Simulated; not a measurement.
# BW: what a guessed cell relaxes into, part 3 of 3

Where does this trial cell of BW go when cell and atoms are let free?

DFT PBE, scalar-relativistic, plane waves, PAW.

## (4) Relaxation on the finer mesh

The end of the coarse run is made exact in the group found at a tolerance of 0.06 Å and reduced to its primitive cell.

The input, input.yaml:

```yaml
crystal:
  lattice:
    - [7.1929097742, 0.0, 0.0]
    - [-3.5964548871, 6.2292425916, 0.0]
    - [0.0, 0.0, 2.4312610298]
  atoms:
    - { symbol: B, position: [0.3333333333, 0.6666666667, 0.5] }
    - { symbol: B, position: [0.6666666667, 0.3333333333, 0.5] }
    - { symbol: B, position: [0.0, 0.0, 0.5] }
    - { symbol: W, position: [0.5, 0.0, 0.5] }
    - { symbol: W, position: [0.0, 0.5, 0.5] }
    - { symbol: W, position: [0.5, 0.5, 0.5] }
basis:
  ecutwfc: 420
kpoints:
  mp_grid: { grid: [6, 6, 16] }
hamiltonian:
  xc: pbe
scf:
  occupations: { method: gaussian, width: 0.1 }
output:
  forces: true
  stress: true
  eigenvalues: true
  write_density: true
  write_potential: true
  elf: true
  volumetric_format: npy
relax:
  adjacent_minimum: "off"
  f_tol: 0.01
  max_steps: 80
  cell: { stress_tol: 0.05 }
```

On the command line:

```
dft run input.yaml --threads 1 --pin off --max-ram 2560MiB --backend cpu --events-out ev --progress --plain --runs-dir out
```

Log:

```text
Warning: RAYON_NUM_THREADS=1 ignored (pool sized by the plan → 1); use --threads N
Engine: dft, x86_64-unknown-linux-gnu
Pseudopotentials: kind: paw
Pseudopotential: B, paw, valence charge 3, recommended cutoff 420 eV (normal), B.paw
Pseudopotential: W, paw, valence charge 14, recommended cutoff 420 eV (normal), W.paw
Functional definition: PBE
  parameter kappa = 0.804
  parameter beta = 0.06672455060314922
  exchange = pbe_x(kappa = kappa, mu = beta*pi^2/3)
  correlation = pbe_c(beta = beta)
Crystal: 6 atoms, lattice volume = 108.936 Å³
Basis set: ecut = 420 eV, 2121 PW (Γ), exchange–correlation on 100×100×36 points (8 copies of the dense FFT grid, shifted against one another)
Bands: 32, of which v1, the nominal top of the filled ones, is band 26 counted from 1 (25 counted from 0)
Symmetry: 24 space group operations
Space group: P6/mmm (ITA 191), of the structure as read, at distance tolerance 4.8e-5 Å
k-points: 63 of 576
Non-local potential: B, projectors of the file, l = 0: 2, l = 1: 2, l = 2: 1
Non-local potential: W, projectors of the file, l = 0: 3, l = 1: 2, l = 2: 2, l = 3: 1
PAW form: soft (Blöchl's): semilocal exchange-correlation on the pseudo side does not see the compensation charge
PAW one-centre angular grid: B, 110 points (default); XC on 64 Gauss nodes
PAW one-centre angular grid: W, 590 points (default); XC on 64 Gauss nodes
Initial density: superposition of atomic densities (neutral atoms: chi_scale 0, normalization atom), corrected by the library's trained network
Initial wavefunctions: pseudopotential atomic-orbital guess
Functional: x = pbe(κ = 0.804, μ = 0.2195149727645171), c = pbe(β = 0.06672455060314922)
SCF iter   1: F=—  HF=-31606.967683 eV  |F-HF|=—  |Δ(HF+E_count)|=         —  Δρ=1.02e-2  dr2=3.45e-1  ethr=1.77e-3  ⟨swp⟩=5.0  Hψ=8292  notcnv=0
preconditioner: auto → Kerker (q_TF=auto, 2.404 Å⁻¹)  [metal: Δε(μ)=0.009 eV  Ē_g=4.639 eV  σ=0.100 eV  W_gap=0.05  n_scr=18 (ndim 8)  ℏωp=18.5 eV  f_vac=0.000  D(μ)=8.60/eV (n_scr^D=116)]
SCF iter   2: F=—  HF=-31606.931713 eV  |F-HF|=—  |Δ(HF+E_count)|=   3.60e-2  Δρ=5.09e-3  dr2=1.05e-1  ethr=6.76e-4  ⟨swp⟩=1.1  Hψ=2525  notcnv=0  defer=1
SCF iter   3: F=—  HF=-31606.917950 eV  |F-HF|=—  |Δ(HF+E_count)|=   1.38e-2  Δρ=1.16e-3  dr2=6.33e-3  ethr=2.06e-4  ⟨swp⟩=1.6  Hψ=2044  notcnv=0  defer=1
SCF iter   4: F=—  HF=-31606.917055 eV  |F-HF|=—  |Δ(HF+E_count)|=   8.95e-4  Δρ=3.57e-4  dr2=1.62e-4  ethr=1.24e-5  ⟨swp⟩=1.2  Hψ=2446  notcnv=0  defer=13
SCF iter   5: F=—  HF=-31606.917069 eV  |F-HF|=—  |Δ(HF+E_count)|=   1.35e-5  Δρ=1.50e-4  dr2=3.45e-5  ethr=3.17e-7  ⟨swp⟩=2.1  Hψ=2731  notcnv=0  defer=15
SCF iter   6: F=—  HF=-31606.917086 eV  |F-HF|=—  |Δ(HF+E_count)|=   1.74e-5  Δρ=3.30e-5  dr2=1.62e-6  ethr=6.77e-8  ⟨swp⟩=2.0  Hψ=2611  notcnv=0  defer=15
SCF iter   7: F=-31606.917087 eV  HF=-31606.917087 eV  |F-HF|=3.85e-9  |Δ(HF+E_count)|=   5.64e-7  Δρ=7.54e-6  dr2=9.10e-8  ethr=1.96e-10  ⟨swp⟩=10.6  Hψ=14286  notcnv=0
SCF 1 converged in 7 iterations: F = -31606.917087 eV  dr2 = 9.10e-8
relax step   1: F+E_penalty+E_count = -31606.91708663 eV  Δ(F+E_penalty+E_count) = +0.000e0 eV  max|allowed force component| = 1.156e-18 eV/Å  Δτ_max = 0.0000 Å  P = +1.853 GPa  Ω = 108.936 Å³  (7 SCF iters, dr2 threshold 1.00e-7 eV, accepted)
Crystal: 6 atoms, lattice volume = 111.152 Å³
Basis set: ecut = 420 eV, 2157 PW (Γ), exchange–correlation on 100×100×36 points (8 copies of the dense FFT grid, shifted against one another)
Initial density: handed on by an earlier stage of this run
Initial wavefunctions: those handed on with the density
iter 1 solved again at ethr=7.01e-5 eV; its pass at ethr=3.10e-3 eV (dr2=3.57e-2 eV) is discarded
SCF iter   1: F=—  HF=-31606.965587 eV  |F-HF|=—  |Δ(HF+E_count)|=         —  Δρ=4.51e-3  dr2=3.61e-2  ethr=7.01e-5  ⟨swp⟩=1.1  Hψ=10764  notcnv=0
preconditioner: auto → Kerker (q_TF=auto, 2.396 Å⁻¹)  [metal: Δε(μ)=0.009 eV  Ē_g=4.564 eV  σ=0.100 eV  W_gap=0.05  n_scr=18 (ndim 8)  ℏωp=18.3 eV  f_vac=0.000  D(μ)=7.33/eV (n_scr^D=74)]
SCF iter   2: F=—  HF=-31606.960184 eV  |F-HF|=—  |Δ(HF+E_count)|=   5.40e-3  Δρ=2.10e-3  dr2=7.68e-3  ethr=7.01e-5  ⟨swp⟩=1.0  Hψ=2024  notcnv=0
SCF iter   3: F=—  HF=-31606.958765 eV  |F-HF|=—  |Δ(HF+E_count)|=   1.42e-3  Δρ=5.24e-4  dr2=7.25e-4  ethr=1.51e-5  ⟨swp⟩=1.4  Hψ=2061  notcnv=0
SCF iter   4: F=—  HF=-31606.958639 eV  |F-HF|=—  |Δ(HF+E_count)|=   1.27e-4  Δρ=1.37e-4  dr2=3.86e-5  ethr=1.42e-6  ⟨swp⟩=1.8  Hψ=2267  notcnv=0
SCF iter   5: F=—  HF=-31606.958637 eV  |F-HF|=—  |Δ(HF+E_count)|=   1.61e-6  Δρ=3.80e-5  dr2=2.52e-6  ethr=7.57e-8  ⟨swp⟩=2.1  Hψ=2682  notcnv=0
SCF iter   6: F=-31606.958638 eV  HF=-31606.958638 eV  |F-HF|=5.27e-8  |Δ(HF+E_count)|=   5.04e-7  Δρ=1.14e-5  dr2=2.47e-7  ethr=1.18e-9  ⟨swp⟩=11.2  Hψ=14857  notcnv=0
the search or the solves at the SCF's close seem to have found levels that the self-consistency loop had missed (the run counts 1). By its estimate they hold under 1e-12 electrons; where the run keeps them, the occupations were computed again with them
SCF 2 converged in 6 iterations: F = -31606.958638 eV  dr2 = 2.47e-7
relax step   2: F+E_penalty+E_count = -31606.95863774 eV  Δ(F+E_penalty+E_count) = -4.155e-2 eV  max|allowed force component| = 1.908e-17 eV/Å  Δτ_max = 0.0000 Å  P = -0.608 GPa  Ω = 111.152 Å³  energy of the carried Pulay correction = -9.992e-4 eV  (6 SCF iters, dr2 threshold 6.00e-7 eV, accepted)
Crystal: 6 atoms, lattice volume = 110.534 Å³
Basis set: ecut = 420 eV, 2151 PW (Γ), exchange–correlation on 100×100×36 points (8 copies of the dense FFT grid, shifted against one another)
iter 1 solved again at ethr=2.47e-6 eV; its pass at ethr=3.10e-3 eV (dr2=1.26e-3 eV) is discarded
SCF iter   1: F=—  HF=-31606.960328 eV  |F-HF|=—  |Δ(HF+E_count)|=         —  Δρ=5.90e-4  dr2=1.19e-3  ethr=2.47e-6  ⟨swp⟩=2.8  Hψ=9393  notcnv=0
preconditioner: auto → Kerker (q_TF=auto, 2.398 Å⁻¹)  [metal: Δε(μ)=0.008 eV  Ē_g=4.587 eV  σ=0.100 eV  W_gap=0.05  n_scr=18 (ndim 8)  ℏωp=18.4 eV  f_vac=0.000  D(μ)=7.02/eV (n_scr^D=74)]
SCF iter   2: F=—  HF=-31606.960174 eV  |F-HF|=—  |Δ(HF+E_count)|=   1.55e-4  Δρ=2.69e-4  dr2=3.12e-4  ethr=2.33e-6  ⟨swp⟩=1.1  Hψ=2021  notcnv=0
SCF iter   3: F=—  HF=-31606.960111 eV  |F-HF|=—  |Δ(HF+E_count)|=   6.31e-5  Δρ=6.59e-5  dr2=2.14e-5  ethr=6.12e-7  ⟨swp⟩=1.6  Hψ=2098  notcnv=0
SCF iter   4: F=—  HF=-31606.960106 eV  |F-HF|=—  |Δ(HF+E_count)|=   4.54e-6  Δρ=2.67e-5  dr2=1.54e-6  ethr=4.19e-8  ⟨swp⟩=1.9  Hψ=2342  notcnv=0
iter 5 did not close the SCF: its close was put off for the readings that it lacked (scf_convergence_deferred on its scf_iter line)
SCF iter   5: F=-31606.960106 eV  HF=-31606.960106 eV  |F-HF|=2.30e-8  |Δ(HF+E_count)|=   1.12e-7  Δρ=7.31e-6  dr2=6.00e-8  ethr=3.02e-9  ⟨swp⟩=2.0  Hψ=2691  notcnv=0
SCF iter   6: F=-31606.960106 eV  HF=-31606.960106 eV  |F-HF|=1.12e-9  |Δ(HF+E_count)|=   2.70e-8  Δρ=1.71e-6  dr2=6.59e-9  ethr=1.18e-10  ⟨swp⟩=6.3  Hψ=12240  notcnv=0
the search or the solves at the SCF's close seem to have found levels that the self-consistency loop had missed (the run counts 1). By its estimate they hold under 1e-12 electrons; where the run keeps them, the occupations were computed again with them
SCF 3 converged in 6 iterations: F = -31606.960106 eV  dr2 = 6.59e-9
relax step   3: F+E_penalty+E_count = -31606.96010623 eV  Δ(F+E_penalty+E_count) = -1.468e-3 eV  max|allowed force component| = 2.467e-17 eV/Å  Δτ_max = 0.0000 Å  P = +0.005 GPa  Ω = 110.534 Å³  energy of the carried Pulay correction = -7.092e-4 eV  (6 SCF iters, dr2 threshold 6.00e-7 eV, accepted)
Basis set: ecut = 420 eV, 2151 PW (Γ), exchange–correlation on 96×96×36 points (8 copies of the dense FFT grid, shifted against one another)
Initial wavefunctions: pseudopotential atomic-orbital guess (no wavefunctions were taken with the density)
iter 1 solved again at ethr=4.90e-8 eV; its pass at ethr=3.10e-3 eV (dr2=2.50e-5 eV) is discarded
SCF iter   1: F=—  HF=-31606.960859 eV  |F-HF|=—  |Δ(HF+E_count)|=         —  Δρ=9.53e-5  dr2=4.72e-7  ethr=4.90e-8  ⟨swp⟩=3.4  Hψ=13814  notcnv=0
preconditioner: auto → Kerker (q_TF=auto, 2.398 Å⁻¹)  [metal: Δε(μ)=0.017 eV  Ē_g=4.585 eV  σ=0.100 eV  W_gap=0.10  n_scr=18 (ndim 8)  ℏωp=18.4 eV  f_vac=0.000  D(μ)=7.02/eV (n_scr^D=74)]
SCF iter   2: F=—  HF=-31606.960897 eV  |F-HF|=—  |Δ(HF+E_count)|=   3.87e-5  Δρ=4.88e-5  dr2=1.26e-7  ethr=9.25e-10  ⟨swp⟩=2.1  Hψ=2620  notcnv=0
SCF iter   3: F=—  HF=-31606.960910 eV  |F-HF|=—  |Δ(HF+E_count)|=   1.27e-5  Δρ=1.28e-6  dr2=7.91e-10  ethr=2.46e-10  ⟨swp⟩=2.4  Hψ=3339  notcnv=0
SCF iter   4: F=—  HF=-31606.960910 eV  |F-HF|=—  |Δ(HF+E_count)|=  8.37e-10  Δρ=3.23e-7  dr2=1.50e-10  ethr=1.55e-12  ⟨swp⟩=2.3  Hψ=3233  notcnv=0
iter 5 did not close the SCF: its close was put off for the readings that it lacked (scf_convergence_deferred on its scf_iter line)
SCF iter   5: F=-31606.960910 eV  HF=-31606.960910 eV  |F-HF|=7.28e-12  |Δ(HF+E_count)|=  1.31e-10  Δρ=8.54e-8  dr2=2.08e-11  ethr=1.00e-12  ⟨swp⟩=1.1  Hψ=2025  notcnv=0
SCF iter   6: F=-31606.960910 eV  HF=-31606.960910 eV  |F-HF|=7.28e-12  |Δ(HF+E_count)|=  7.28e-12  Δρ=2.70e-8  dr2=1.47e-12  ethr=1.00e-12  ⟨swp⟩=4.3  Hψ=8140  notcnv=0
SCF 4 converged in 6 iterations: F = -31606.960910 eV  dr2 = 1.47e-12
relax step   4: F+E_penalty+E_count = -31606.96091008 eV  Δ(F+E_penalty+E_count) = -8.038e-4 eV  max|allowed force component| = 2.005e-17 eV/Å  Δτ_max = 0.0000 Å  P = +0.009 GPa  Ω = 110.534 Å³  stress off target by 4.76e-2 GPa  SCF on the basis re-selected at this cell (its energy is not comparable with the rows above)  (6 SCF iters)
basis re-selected at this cell: Δ(F+E_penalty+E_count) = -8.038e-4 eV, ΔP = +0.005 GPa vs the last step (what re-selecting the basis moved, of the pressure what is left beyond the Pulay correction that the steps carried, after the strain that the cell walked since its last selection, with what the two solves' SCF thresholds leave and, on support functions, any second-order correction that the steps lacked; it is no measure of the basis error at this ecutwfc). The dense FFT grid was sized anew with the basis: this SCF ran on 48×48×18 points, the steps before it on 50×50×18, so part of this shift can come from that change (see relax.cell in the input reference). This SCF's stress stands 4.76e-2 GPa from its target on what of the cell is left free (relax.cell.stress_tol is 5.00e-2 GPa) and its largest allowed force component is 2.00e-17 eV/Å (relax.f_tol is 1.00e-2 eV/Å): within both
SCF converged after 6 iterations
Free energy (F): -31606.960910 eV
Harris-Foulkes:  -31606.960910 eV  (|F-HF|=7.28e-12)
Internal energy: -31606.925803 eV  (E = F + TS)
E sigma→0 (E₀):  -31606.943357 eV
Entropy (-TS):   -0.035107 eV (-5.851 meV/atom)
Fermi energy:    9.966873 eV
--- Per-component energies (eV) ---
  E_band       = -709.912259
  E_kinetic    = 1466.403218
  E_local      = -4447.353532  (includes V_loc(G=0)·N_el)
  E_nonlocal   = 54.108482
  E_hartree    = 1706.252096
  E_xc         = -881.833811
  E_vxc        = -810.405226  (∫ρ·V_xc dr)
  E_paw        = -25925.219453  (= ΣΔE_a)
  E_vpaw       = -385.169139  (= ΣTr[D̂ρ^β])
  E_aug_tail   = -0.000184  (compensation charges beyond the density's cutoff)
  E_ewald      = -3579.282620
  E_smearing   = -0.035107  (= −TS)
  E_closure    = -0.000000  (closes the sum)
  Σ components = -31606.960910   (vs F -31606.960910, Δ=0.00e0)
--- Forces (eV/Å), atoms counted from 1 ---
  atom   1  B     -0.00000000     0.00000000    -0.00000000
  atom   2  B      0.00000000     0.00000000     0.00000000
  atom   3  B     -0.00000000     0.00000000     0.00000000
  atom   4  W      0.00000000     0.00000000     0.00000000
  atom   5  W      0.00000000     0.00000000     0.00000000
  atom   6  W      0.00000000    -0.00000000     0.00000000
  max |Σ_I F_I| component: 4.63e-18 eV/Å
--- Stress (GPa, compression-positive) ---
       -0.009966       0.000000       0.000000
        0.000000      -0.009966       0.000000
        0.000000       0.000000       0.047603
  P = ⅓ Tr σ = 0.0092 GPa (0.092 kbar)
--- Band table (eV; the first three rows and the last of 63) ---
  k-point 0: bands = ["-63.9098", "-63.9076", "-63.9076", "-28.3600", "-28.2966", "-28.2966", "-28.2455", "-28.2455", "-28.2373", "-27.0877", "-27.0831", "-27.0831", "-0.1628", "3.0285", "3.3021", "4.3091", "4.3091", "5.4954", "5.7332", "5.7332", "7.8836", "7.8836", "8.8193", "8.8754", "8.8754", "10.4659", "10.4659", "10.8829", "10.8829", "11.2291", "12.1232", "13.7933"]
  k-point 1: bands = ["-63.9026", "-63.9005", "-63.9005", "-28.3503", "-28.2874", "-28.2874", "-28.2365", "-28.2365", "-28.2284", "-27.1740", "-27.1690", "-27.1690", "-0.0744", "3.0614", "3.3790", "4.4323", "4.4323", "5.7568", "5.9671", "5.9671", "7.9093", "7.9093", "8.8841", "8.9281", "8.9281", "10.4869", "10.4869", "10.9340", "10.9340", "11.2647", "11.8137", "13.4895"]
  k-point 2: bands = ["-63.8822", "-63.8801", "-63.8801", "-28.3224", "-28.2609", "-28.2609", "-28.2109", "-28.2109", "-28.2030", "-27.4152", "-27.4093", "-27.4093", "0.1819", "3.1556", "3.6080", "4.7254", "4.7254", "6.5066", "6.7133", "6.7133", "7.9644", "7.9644", "9.0771", "9.0846", "9.0846", "10.5163", "10.5163", "11.0389", "11.0834", "11.0834", "11.3674", "12.4830"]
  k-point 62: bands = ["-63.7182", "-63.7182", "-63.7172", "-29.1172", "-29.1172", "-29.1115", "-28.0661", "-28.0661", "-28.0308", "-28.0213", "-28.0078", "-28.0078", "4.4580", "4.4580", "4.6694", "4.6694", "6.9792", "7.1809", "7.4258", "7.5386", "7.5386", "7.7900", "8.8093", "8.8740", "9.3646", "9.3646", "10.4157", "10.4157", "10.9441", "10.9441", "11.8614", "13.0505"]
--- Relaxed structure (3 steps of the walk, 3 accepted, 1 SCFs on fresh bases) ---
  F+E_penalty+E_count = -31606.96091008 eV   max|allowed force component| = 2.005e-17 eV/Å   (the final SCF, on the basis selected at the relaxed cell)
  cell:  # Å, volume = 110.5342 Å³
    - [7.173513437209381, -1.9337338098331865e-34, 1.9337338098331865e-34]
    - [-3.5867567186046907, 6.212444871012351, 2.0135417248345565e-18]
    - [4.902131197355326e-35, 7.8588134199063045e-19, 2.4802886858572246]
  atoms:
    - { symbol: B, position: [0.33333333333333337, 0.6666666666666669, 0.5] }
    - { symbol: B, position: [0.6666666666666667, 0.3333333333333333, 0.5] }
    - { symbol: B, position: [-1.3842621475283258e-34, -1.3240768367662246e-34, 0.5] }
    - { symbol: W, position: [0.5, 2.407412430484045e-35, 0.5] }
    - { symbol: W, position: [-3.162528434085593e-20, 0.5, 0.5] }
    - { symbol: W, position: [0.5, 0.5, 0.5] }
```

It took 63 s on 1 thread of Intel Xeon Platinum 8259CL at 2.50GHz (Skylake/Cascade Lake), shared host; peak memory 0.54 GiB.

The steps of the relaxation:

```
step  E - E(step 1) (eV/cell)  largest force component (eV/Å)  pressure (GPa)  volume (Å³)
   1                   0.0000                          0.0000            1.85       108.94
   2                  -0.0416                          0.0000           -0.61       111.15
   3                  -0.0430                          0.0000            0.00       110.53
   4                  -0.0438                          0.0000            0.01       110.53
```

Step 1 is the start. Step 4 repeats the geometry before it on a plane-wave basis chosen anew for that cell, so its energy need not be comparable with the rows above.

|  | before | after | change |
| --- | --- | --- | --- |
| a (Å) | 7.193 | 7.174 | -0.3 % |
| b (Å) | 7.193 | 7.174 | -0.3 % |
| c (Å) | 2.431 | 2.480 | +2.0 % |
| volume (Å³/atom) | 18.16 | 18.42 | +1.5 % |
| shortest distance (Å) | 2.076 | 2.071 | -0.3 % |
| space group (0.01 Å) | P6/mmm | P6/mmm | same |

Forces and stress were held to the start's 24 operations: a distortion of lower symmetry was not tested.

Density in a lattice plane of the grid's cell (edges 7.17 and 7.17 Å, at 0.500 of the third edge), which holds B and W.

Ten even steps from ' ' (0.06 e/Å³) to '@' (5.30 e/Å³):
```
                  --%%@@@@##::                  
                  ::++**==::                    
                  ..::....                      
                  ....                          
                ......                          
            ....  ....                          
  ......  ......  ..............                
==**++--..............::==**++::              ::
@@@@%%--............--##@@@@%%--            ::##
##@@##::          ::##@@##@@##::          ::##@@
@@##::            --%%@@@@##--............--%%@@
==::              ::++**==::..............--++**
                  ..............  ......  ......
                            ....  ....          
                            ......              
                            ....                
                        ....::..                
                      ::==**++::                
                    ::##@@@@%%--                
                  ::##@@##@@##::                
```
Columns run along the first of these edges and rows up along the second, over one cell in 24 and 20 even steps from the bottom left corner. Atoms in the plane (fractional): B at (0.33, 0.67), B at (0.67, 0.33), B at (1.00, 1.00), W at (0.50, 0.00), W at (0.00, 0.50), W at (0.50, 0.50).

ELF in the same plane.

Values, 12 rows by 12 columns:
```
0.73 0.72 0.20 0.18 0.19 0.71 0.72 0.19 0.19 0.20 0.72 0.72
0.55 0.20 0.25 0.36 0.34 0.42 0.34 0.36 0.25 0.20 0.55 0.72
0.19 0.18 0.36 0.79 0.75 0.75 0.79 0.36 0.18 0.19 0.20 0.20
0.17 0.19 0.34 0.75 0.01 0.75 0.34 0.19 0.17 0.18 0.25 0.19
0.74 0.71 0.42 0.75 0.75 0.42 0.72 0.74 0.19 0.36 0.36 0.19
0.00 0.72 0.34 0.79 0.34 0.72 0.00 0.72 0.34 0.79 0.34 0.72
0.74 0.19 0.36 0.36 0.19 0.74 0.72 0.42 0.75 0.75 0.42 0.71
0.17 0.19 0.25 0.18 0.17 0.19 0.34 0.75 0.01 0.75 0.34 0.19
0.19 0.20 0.20 0.19 0.18 0.36 0.79 0.75 0.75 0.79 0.36 0.18
0.55 0.72 0.55 0.20 0.25 0.36 0.34 0.42 0.34 0.36 0.25 0.20
0.73 0.72 0.72 0.20 0.19 0.19 0.72 0.71 0.19 0.18 0.20 0.72
0.02 0.73 0.55 0.19 0.17 0.74 0.00 0.74 0.17 0.19 0.55 0.73
```
Columns run along the first of these edges and rows up along the second, over one cell in 12 and 12 even steps from the bottom left corner. Atoms in the plane (fractional): B at (0.33, 0.67), B at (0.67, 0.33), B at (1.00, 1.00), W at (0.50, 0.00), W at (0.00, 0.50), W at (0.50, 0.50).

Both are smooth fields of the valence electrons: close to the nuclei they are not physical.

The highest ELF values outside the cores: 0.93 on the B–B line, 0.9 Å from B; 0.83 beside B, off the lines to its neighbours, 0.9 Å from B; 0.77 on the B–W line, 0.7 Å from B.

## (5) Outcome

What follows sums up all 3 parts. Changes of volume or cell count from the first structure of part 1.

| quantity | value |
| --- | --- |
| symmetry at the end (tolerance 0.05 Å) | space group P6/mmm (No. 191) |
| conventional cell | a = 7.174 Å, b = 7.174 Å, c = 2.480 Å, α = 90.00°, β = 90.00°, γ = 120.00° |
| volume | 18.42 Å³/atom |
| energy over the elements | +2.55 eV/atom |
| gap on the mesh | none (metal) |

**Reading.** The space group P6/mmm (No. 191) is kept, and the volume per atom grows by 32.7 % from the first guess. The formation energy is positive, so the separate elements lie lower. No finished test with a distortion of lower symmetry is shown, so the end may be a saddle point. Spin-orbit coupling is left out for W.
